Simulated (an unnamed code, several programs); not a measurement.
An ordered 8-atom cell of Ga4Bi3As on the zincblende lattice (Pmm2), relaxed with PBE in the unnamed code (plane waves, PAW): it is orthorhombic, Pmm2 (No. 25); conventional cell a = 4.429 Å, b = 8.894 Å, c = 6.271 Å, 30.88 Å³ an atom. Around As lie 4 Ga at 2.52–2.59 Å; around Ga lie 2 As at 2.59 Å and 2 Bi at 2.77 Å; around Bi lie 4 Ga at 2.75–2.77 Å; around Ga lie 1 As at 2.52 Å and 3 Bi at 2.77–2.82 Å; around Bi lie 4 Ga at 2.77–2.82 Å; around Ga lie 4 Bi at 2.75–2.77 Å. The cell was then scaled with its shape and fractional coordinates held, which makes it stiffer than a relaxed compression. The structure was generated, not taken from experiment, and needn't be the ground state; spin polarisation is off.

```
V (Å³/atom)  E (meV/atom)
     29.024         17.15
     29.950          4.44
     30.876          0.00
     32.729         10.93
```

Question: Pass a cubic E = c₀ + c₁u + c₂u² + c₃u³, with u = V − 30.645 Å³, through these points.

Answer: c₀ = 0.40, c₁ = -2.713, c₂ = 4.274, c₃ = -0.2630 (meV and Å³).

Question: Where is the minimum, and what bulk modulus follows?

Answer: dE/du = 0 at u = +0.327, so V₀ = 30.97 Å³. B = V₀ d²E/dV² = 30.97 × (2c₂ + 6c₃u) = 30.97 × 8.032 = 249 meV/Å³, and 1 meV/Å³ is 0.16022 GPa: 40 GPa. A third-order Birch-Murnaghan fit to all five points gives 30.98 Å³ and 39 GPa.

Question: Predict the energy and the pressure at the withheld volume, 31.803 Å³.

Answer: With u = +1.158: E ≈ 2.58 meV and P = −dE/dV ≈ -0.98 GPa. The run gives 2.53 meV and, from its stress, -0.97 GPa.

Time and hardware: 5 of the runs behind this (PBE single point; inputs of 8 atoms) took 17 to 18 s of wall time each (median 18 s), on 2 threads of Arm Neoverse V1. Launch command: `dft run input.yaml --threads 2 --pin off --max-ram 3686MiB --backend cpu --events-out ev --progress --plain --runs-dir out`. The hosts were shared with other jobs. The unnamed code was a development build.
